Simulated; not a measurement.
# Bi: one candidate of a structure search

Where does this trial cell of Bi go when cell and atoms are let free, and does the end survive a random kick?

Program: an electronic-structure code. Level of theory: DFT PBE, scalar-relativistic, plane waves, PAW. These are calculated values, not measurements.

**1. The system as given**

The structure is tetragonal, space group P4/mbm (No. 127). The conventional cell has a = 8.314 Å, b = 8.314 Å, c = 3.300 Å, α = 90.00°, β = 90.00°, γ = 90.00°. Around Bi (site symmetry m2m) lie 5 Bi at 3.08 to 3.30 Å. Bi (site symmetry 4/m) has 6 Bi at 3.26 to 3.30 Å as nearest neighbours.

Structure file:

```
CELL_PARAMETERS angstrom
8.31374 0.00000 0.00000
0.00000 8.31374 0.00000
0.00000 0.00000 3.30040
ATOMIC_POSITIONS crystal
Bi 0.13102 0.36898 0.00000
Bi 0.36898 0.86898 0.00000
Bi 0.86898 0.63102 0.00000
Bi 0.63102 0.13102 0.00000
Bi 0.00000 0.00000 0.00000
Bi 0.50000 0.50000 0.00000
```

The start is the relaxed end of an invented cell (made as: 4-, 6-connected net of one element (P4/mbm, No. 127)), taken up again for a closer look.

**2. The guess as it stands, on a coarse mesh**

The input, input.yaml:

```yaml
crystal:
  lattice:
    - [8.3137401, 0.0, 0.0]
    - [0.0, 8.3137401, 0.0]
    - [0.0, 0.0, 3.300404]
  atoms:
    - { symbol: Bi, position: [0.131019, 0.368981, 0.0] }
    - { symbol: Bi, position: [0.368981, 0.868981, 0.0] }
    - { symbol: Bi, position: [0.868981, 0.631019, 0.0] }
    - { symbol: Bi, position: [0.631019, 0.131019, 0.0] }
    - { symbol: Bi, position: [0.0, 0.0, 0.0] }
    - { symbol: Bi, position: [0.5, 0.5, 0.0] }
basis:
  ecutwfc: 420
kpoints:
  mp_grid: { grid: [2, 2, 6] }
hamiltonian:
  xc: pbe
scf:
  occupations: { method: gaussian, width: 0.1 }
  lower_state_search: "off"
output:
  forces: true
  stress: true
  eigenvalues: true
```

On the command line:

```sh
$ dft run input.yaml --threads 4 --pin off --max-ram 8192MiB --backend cpu --events-out ev --progress --plain --runs-dir out
```

The program printed (excerpt; [...] marks lines left out):

```text
[...]
SCF converged after 6 iterations
Free energy (F): -74378.801964 eV
[...]
E sigma→0 (E₀):  -74378.796100 eV
Entropy (-TS):   -0.011728 eV (-1.955 meV/atom)
Fermi energy:    8.791212 eV
[...]
--- Forces (eV/Å), atoms counted from 1 ---
  atom   1  Bi     0.09801042    -0.09801042     0.00000000
  atom   2  Bi    -0.09801042    -0.09801042     0.00000000
  atom   3  Bi    -0.09801042     0.09801042     0.00000000
  atom   4  Bi     0.09801042     0.09801042     0.00000000
  atom   5  Bi     0.00000000     0.00000000     0.00000000
  atom   6  Bi     0.00000000     0.00000000     0.00000000
[...]
--- Stress (GPa, compression-positive) ---
        1.185411       0.000000       0.000000
        0.000000       1.185411       0.000000
        0.000000       0.000000      -1.993544
  P = ⅓ Tr σ = 0.1258 GPa (1.258 kbar)
--- Band table (eV; the first three rows and the last of 12) ---
[...]
```

Run time: 3.1 s. Hardware: 4 threads of Arm Neoverse V1, shared host; peak memory 0.63 GiB.

From the probe: pressure 0.1 GPa, largest force 0.14 eV/Å, gap on this mesh none (metal). The relaxation goes to the converged mesh at once.

**3. Final relaxation**

Changes to input.yaml since step 2:

```diff
@@ -15,3 +15,3 @@
 kpoints:
-  mp_grid: { grid: [2, 2, 6] }
+  mp_grid: { grid: [6, 6, 12] }
 hamiltonian:
@@ -20,3 +20,2 @@
   occupations: { method: gaussian, width: 0.1 }
-  lower_state_search: "off"
 output:
@@ -25 +24,10 @@
   eigenvalues: true
+  write_density: true
+  write_potential: true
+  elf: true
+  volumetric_format: npy
+relax:
+  adjacent_minimum: "off"
+  f_tol: 0.01
+  max_steps: 80
+  cell: { stress_tol: 0.05 }
```

On the command line:

```sh
$ dft run input.yaml --threads 4 --pin off --max-ram 8192MiB --backend cpu --events-out ev --progress --plain --runs-dir out
```

The program printed (excerpt; [...] marks lines left out):

```text
Warning: RAYON_NUM_THREADS=4 ignored (pool sized by the plan → 4); use --threads N
[...]
Pseudopotentials: kind: paw
Pseudopotential: Bi, paw, valence charge 15, recommended cutoff 420 eV (normal), Bi.paw
Functional definition: PBE
[...]
Crystal: 6 atoms, lattice volume = 228.118 Å³
Basis set: ecut = 420 eV, 4467 PW (Γ), exchange–correlation on 120×120×48 points (8 copies of the dense FFT grid, shifted against one another)
[...]
  cell:  # Å, volume = 228.1182 Å³
    - [8.3137401, 0.0, 0.0]
    - [0.0, 8.3137401, 0.0]
    - [0.0, 0.0, 3.300404]
  atoms:
    - { symbol: Bi, position: [0.131019, 0.368981, 0.0] }
    - { symbol: Bi, position: [0.368981, 0.868981, 0.0] }
    - { symbol: Bi, position: [0.868981, 0.631019, 0.0] }
    - { symbol: Bi, position: [0.631019, 0.131019, 0.0] }
    - { symbol: Bi, position: [0.0, 0.0, 0.0] }
    - { symbol: Bi, position: [0.5, 0.5, 0.0] }
```

It took 38 s on 4 threads of Arm Neoverse V1, shared host; peak memory 1 GiB.

Relaxation path:

| step | energy from step 1 (eV/cell) | largest force component (eV/Å) | pressure (GPa) | volume (Å³) |
| --- | --- | --- | --- | --- |
| 1 | 0.0000 | 0.0073 | -0.04 | 228.12 |
| 2 | 0.0000 | 0.0073 | -0.04 | 228.12 |

Step 1 is the start. Step 2 repeats the geometry before it on a plane-wave basis chosen anew for that cell, so its energy need not be comparable with the rows above.

|  | before | after | change |
| --- | --- | --- | --- |
| a (Å) | 8.314 | 8.314 | 0.0 % |
| b (Å) | 8.314 | 8.314 | 0.0 % |
| c (Å) | 3.300 | 3.300 | 0.0 % |
| volume (Å³/atom) | 38.02 | 38.02 | 0.0 % |
| shortest distance (Å) | 3.081 | 3.081 | 0.0 % |
| space group (0.01 Å) | P4/mbm | P4/mbm | same |

Forces and stress were held to the start's 16 operations: a distortion of lower symmetry was not tested.

Density in a lattice plane of the grid's cell (edges 8.31 and 8.31 Å, at 0.000 of the third edge), which holds Bi.

Values in e/Å³, 12 rows by 12 columns:
```
2.85 0.81 0.20 0.60 4.89 4.14 0.42 0.11 0.06 0.05 0.13 0.81
0.22 0.13 0.11 0.66 5.68 4.89 0.43 0.06 0.02 0.04 0.11 0.20
0.18 0.05 0.04 0.18 0.66 0.60 0.18 0.05 0.04 0.18 0.66 0.60
0.43 0.06 0.02 0.04 0.11 0.20 0.22 0.13 0.11 0.66 5.68 4.89
0.42 0.11 0.06 0.05 0.13 0.81 2.85 0.81 0.20 0.60 4.89 4.14
0.28 0.42 0.43 0.18 0.22 2.85 8.19 2.85 0.22 0.18 0.43 0.42
0.42 4.14 4.89 0.60 0.20 0.81 2.85 0.81 0.13 0.05 0.06 0.11
0.43 4.89 5.68 0.66 0.11 0.13 0.22 0.20 0.11 0.04 0.02 0.06
0.18 0.60 0.66 0.18 0.04 0.05 0.18 0.60 0.66 0.18 0.04 0.05
0.22 0.20 0.11 0.04 0.02 0.06 0.43 4.89 5.68 0.66 0.11 0.13
2.85 0.81 0.13 0.05 0.06 0.11 0.42 4.14 4.89 0.60 0.20 0.81
8.19 2.85 0.22 0.18 0.43 0.42 0.28 0.42 0.43 0.18 0.22 2.85
```
Columns run along the first of these edges and rows up along the second, over one cell in 12 and 12 even steps from the bottom left corner. Atoms in the plane (fractional): Bi at (0.13, 0.37), Bi at (0.37, 0.87), Bi at (0.87, 0.63), Bi at (0.63, 0.13), Bi at (0.00, 0.00), Bi at (0.50, 0.50).

ELF in the same plane.

Ten even steps from ' ' (0.06) to '@' (0.51):
```
..--######%%%%%%##**####%%@@%%####++====######--
%%%%######%%%%**..  ::######**==::....::++####%%
####**++**%%%%**  --..######==..      ::==**####
**++--::==##%%%%++==**%%%%**--    ..==**##%%%%##
##++::  ..++%%%%%%%%%%%%##++::  ..++%%%%%%%%%%%%
%%**--    ..==**##%%%%##**++--::==##%%%%++==**%%
####==..      ::==**########**++**%%%%**  --..##
####**==::....::++####%%%%%%######%%%%**..  ::##
%%@@%%####++====######--..--######%%%%%%##**####
@@%%####%%%%##**##%%**..%%..**%%##**##%%%%####%%
%%####**##%%%%%%######--..--######====++####%%@@
####::  ..**%%%%######%%%%%%####++::....::==**##
####..--  **%%%%**++**########**==::      ..==##
%%%%**==++%%%%##==::--++**##%%%%##**==..    --**
##%%%%%%%%%%%%++..  ::++##%%%%%%%%%%%%++..  ::++
**##%%%%##**==..    --**%%%%**==++%%%%##==::--++
######**==::      ..==######..--  **%%%%**++**##
%%%%####++::....::==**######::  ..**%%%%######%%
..--######====++####%%@@%%####**##%%%%%%######--
%%..**%%##**##%%%%####%%@@%%####%%%%##**##%%**..
```
Columns run along the first of these edges and rows up along the second, over one cell in 24 and 20 even steps from the bottom left corner. Atoms in the plane (fractional): Bi at (0.13, 0.37), Bi at (0.37, 0.87), Bi at (0.87, 0.63), Bi at (0.63, 0.13), Bi at (0.00, 0.00), Bi at (0.50, 0.50).

Both are smooth fields of the valence electrons: close to the nuclei they are not physical.

Outside the cores ELF peaks at 0.51 on the Bi–Bi line, 1.5 Å from Bi.

**4. Reference for the kick test**

The input, input.yaml:

```yaml
crystal:
  lattice:
    - [0.0, 0.0, 3.300404]
    - [8.3137401, 0.0, 0.0]
    - [0.0, 16.6274802, 0.0]
  atoms:
    - { symbol: Bi, position: [0.0, 0.131019, 0.1844905] }
    - { symbol: Bi, position: [0.0, 0.131019, 0.6844905] }
    - { symbol: Bi, position: [0.0, 0.368981, 0.4344905] }
    - { symbol: Bi, position: [0.0, 0.368981, 0.9344905] }
    - { symbol: Bi, position: [0.0, 0.868981, 0.3155095] }
    - { symbol: Bi, position: [0.0, 0.868981, 0.8155095] }
    - { symbol: Bi, position: [0.0, 0.631019, 0.0655095] }
    - { symbol: Bi, position: [0.0, 0.631019, 0.5655095] }
    - { symbol: Bi, position: [0.0, 0.0, 0.0] }
    - { symbol: Bi, position: [0.0, 0.0, 0.5] }
    - { symbol: Bi, position: [0.0, 0.5, 0.25] }
    - { symbol: Bi, position: [0.0, 0.5, 0.75] }
basis:
  ecutwfc: 420
kpoints:
  mp_grid: { grid: [6, 4, 2] }
hamiltonian:
  xc: pbe
scf:
  occupations: { method: gaussian, width: 0.2 }
  lower_state_search: "off"
output:
  forces: true
  stress: true
  eigenvalues: true
```

On the command line:

```sh
$ dft run input.yaml --threads 4 --pin off --max-ram 8192MiB --backend cpu --events-out ev --progress --plain --runs-dir out
```

The program printed (excerpt; [...] marks lines left out):

```text
[...]
SCF converged after 7 iterations
Free energy (F): -148757.587160 eV
[...]
E sigma→0 (E₀):  -148757.526364 eV
Entropy (-TS):   -0.121592 eV (-10.133 meV/atom)
Fermi energy:    8.782408 eV
[...]
--- Forces (eV/Å), atoms counted from 1 ---
  atom   1  Bi     0.09192719    -0.09192717     0.00000000
  atom   2  Bi     0.09192719    -0.09192717     0.00000000
[...]
  atom   5  Bi    -0.09192719     0.09192717     0.00000000
  atom   6  Bi    -0.09192719     0.09192717     0.00000000
  atom   7  Bi     0.09192719     0.09192717     0.00000000
  atom   8  Bi     0.09192719     0.09192717    -0.00000000
[...]
--- Stress (GPa, compression-positive) ---
        1.441636       0.000000      -0.000000
        0.000000       1.441636       0.000000
        0.000000       0.000000      -2.686671
  P = ⅓ Tr σ = 0.0655 GPa (0.655 kbar)
--- Band table (eV; the first three rows and the last of 24) ---
[...]
```

Run time: 21 s. Hardware: 4 threads of Arm Neoverse V1, shared host; peak memory 1.7 GiB.

The cell holds 12 atoms, 2 times the relaxed one.

[end of part 1 of 4]
